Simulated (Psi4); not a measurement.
# CHFNSi (SMILES N#C[SiH]F): UMP2/aug-cc-pVDZ (density fitting with cc-pvtz-jkfit, density fitting for correlation, sweep point 4)

What is the vertical ionisation energy of CHFNSi at UMP2/aug-cc-pVDZ (density fitting with cc-pvtz-jkfit, density fitting for correlation, sweep point 4)? 

Program for the calculation: Psi4 1.11.

2 further runs of the same task are left out: 2 set aside as unsound or not needed.

### 1 The molecule

The species is CHFNSi (5 atoms), meant as a doublet with charge 0. SMILES: `N#C[SiH]F`. The shape is that of a PBE0-D4/def2-TZVP optimisation.

Bond lengths: N1–C2 1.154 Å, C2–Si3 1.837 Å, Si3–F4 1.591 Å, Si3–H5 1.482 Å. Angles: N1–C2–Si3 173.9°, C2–Si3–F4 108.1°, C2–Si3–H5 109.3°, F4–Si3–H5 109.8°.

### 2 A single-point energy at UMP2/aug-cc-pVDZ (density fitting with cc-pvtz-jkfit, density fitting for correlation, sweep point 4)

Contents of input.in:

```
memory 1600 mb

molecule {
  0 2
  N      1.347400    -1.164000     1.391300
  C      0.713800    -0.590000     0.616200
  Si    -0.146100     0.297600    -0.743500
  F     -1.590300    -0.347100    -0.917700
  H     -0.274900     1.730000    -0.387600
  symmetry c1
}

set basis aug-cc-pVDZ
set reference uhf
set puream true
set scf_type df
set num_frozen_docc 8
set df_basis_scf cc-pvtz-jkfit
set maxiter 150

result, w = energy('mp2', return_wfn=True)
```

Run with:

```console
$ psi4 -i input.in -o input.out -n 1
```

input.out, shortened:

```text
[...]
  Running in c1 symmetry.
[...]
  Nuclear repulsion =  130.764801251187777
[...]
  Multiplicity = 2
[...]
  Nalpha       = 19
  Nbeta        = 18
[...]
    Number of basis functions: 105
[...]
   @DF-UHF iter   1:  -481.15999033794833   -1.12583e+00   4.49646e-03 ADIIS/DIIS
[...]
   @DF-UHF iter  22:  -481.30963932164735   -7.27596e-12   7.36409e-09 DIIS
[...]
   @S^2 Observed:                7.946991344E-01
[...]
    Orbital Energies [Eh]
    ---------------------
    Alpha Occupied:
       1A    -68.900232     2A    -26.336165     3A    -15.620858
       4A    -11.278612     5A     -6.241252     6A     -4.352423
       7A     -4.345410     8A     -4.343849     9A     -1.632885
      10A     -1.254235    11A     -0.847523    12A     -0.736602
      13A     -0.708418    14A     -0.696674    15A     -0.613306
      16A     -0.562116    17A     -0.520309    18A     -0.504107
      19A     -0.393304
    Alpha Virtual:
      20A      0.035009    21A      0.041753    22A      0.051261
      23A      0.055721    24A      0.082849    25A      0.092646
[...]
  @DF-UHF Final Energy:  -481.30963932164735
   => Energetics <=
    Nuclear Repulsion Energy =            130.7648012511877766
    One-Electron Energy =                -924.9815363964792141
    Two-Electron Energy =                 312.9070958236440561
    Total Energy =                       -481.3096393216473530
  UHF NO Occupations:
  HONO-2 :   17  A 1.9948984
  HONO-1 :   18  A 1.9842327
[...]
 Multipole Moments:
 ------------------------------------------------------------------------------------
     Multipole            Electronic (a.u.)      Nuclear  (a.u.)        Total (a.u.)
 ------------------------------------------------------------------------------------
 L = 1.  Multiply by 2.5417464519 to convert [e a0] to [Debye]
 Dipole X            :         -1.4261721            1.2366637           -0.1895084
 Dipole Y            :         -1.0710662            1.9626300            0.8915637
 Dipole Z            :         -1.3371367            0.4841691           -0.8529675
 Magnitude           :                                                    1.2483401
[...]
```

Run time: 2.7 s. Hardware: 1 thread of Intel Xeon Platinum 8488C (Sapphire Rapids), shared host; peak memory 0.29 GiB.

### 3 The singlet cation

Contents of job.inp:

```
memory 1600 MB

molecule m {
  1 1
  N      1.347400    -1.164000     1.391300
  C      0.713800    -0.590000     0.616200
  Si    -0.146100     0.297600    -0.743500
  F     -1.590300    -0.347100    -0.917700
  H     -0.274900     1.730000    -0.387600
  units angstrom
  symmetry c1
}

set {
  basis           aug-cc-pVDZ
  reference       rhf
  puream          true
  scf_type        df
  num_frozen_docc 8
  df_basis_scf    cc-pvtz-jkfit
}

result, w = energy("mp2", return_wfn=True)
print_variables()
```

Run with:

```console
$ psi4 -i job.inp -o job.out -n 1
```

job.out, shortened:

```text
[...]
  Running in c1 symmetry.
[...]
  Nuclear repulsion =  130.764801251187777
[...]
  Multiplicity = 1
[...]
  Nalpha       = 18
  Nbeta        = 18
[...]
    Number of basis functions: 105
[...]
   @DF-RHF iter   1:  -480.81888945178980   -7.84734e-01   4.48143e-03 DIIS/ADIIS
[...]
   @DF-RHF iter  14:  -480.94929143497205   -2.95586e-12   3.85838e-09 DIIS
[...]
    Orbital Energies [Eh]
    ---------------------
    Doubly Occupied:
       1A    -69.236799     2A    -26.591460     3A    -15.854673
       4A    -11.505972     5A     -6.567309     6A     -4.674585
       7A     -4.672772     8A     -4.671456     9A     -1.874351
      10A     -1.463811    11A     -1.084411    12A     -0.972194
      13A     -0.942410    14A     -0.930513    15A     -0.841268
      16A     -0.783359    17A     -0.713050    18A     -0.709808
[...]
  @DF-RHF Final Energy:  -480.94929143497205
   => Energetics <=
    Nuclear Repulsion Energy =            130.7648012511877766
    One-Electron Energy =                -915.2477787997870564
    Two-Electron Energy =                 303.5336861136271978
    Total Energy =                       -480.9492914349720536
[...]
 Multipole Moments:
 ------------------------------------------------------------------------------------
     Multipole            Electronic (a.u.)      Nuclear  (a.u.)        Total (a.u.)
 ------------------------------------------------------------------------------------
 L = 1.  Multiply by 2.5417464519 to convert [e a0] to [Debye]
 Dipole X            :         -0.8287421            1.2366637            0.4079216
 Dipole Y            :         -0.3857274            1.9626300            1.5769026
 Dipole Z            :         -2.2374812            0.4841691           -1.7533121
 Magnitude           :                                                    2.3931413
[...]
```

It took 2.2 s on 1 thread of Intel Xeon Platinum 8488C (Sapphire Rapids), shared host; peak memory 0.29 GiB.

### 4 Outcome

At UMP2/aug-cc-pVDZ (density fitting with cc-pvtz-jkfit, density fitting for correlation, sweep point 4), 8 core orbitals frozen:

```
                                                                  quantity          value
                                              doublet CHFNSi: total energy  -481.87359 Eh
doublet CHFNSi: HOMO energy (Hartree–Fock orbitals) (highest over α and β)      -10.70 eV
 doublet CHFNSi: LUMO energy (Hartree–Fock orbitals) (lowest over α and β)       -0.01 eV
               doublet CHFNSi: correlation energy (8 core orbitals frozen)     -564.0 mEh
                         doublet CHFNSi: ⟨S²⟩ of the reference determinant          0.795
                                              singlet cation: total energy  -481.52196 Eh
                       singlet cation: HOMO energy (Hartree–Fock orbitals)      -19.31 eV
                       singlet cation: LUMO energy (Hartree–Fock orbitals)       -8.85 eV
                     singlet cation: HOMO–LUMO gap (Hartree–Fock orbitals)       10.46 eV
               singlet cation: correlation energy (8 core orbitals frozen)     -572.7 mEh
                        vertical ionisation energy (to the singlet cation)       9.568 eV
```

The vertical ionisation energy comes to 9.57 eV (221 kcal/mol). Only the singlet of the ionised species was computed; a triplet could lie lower.
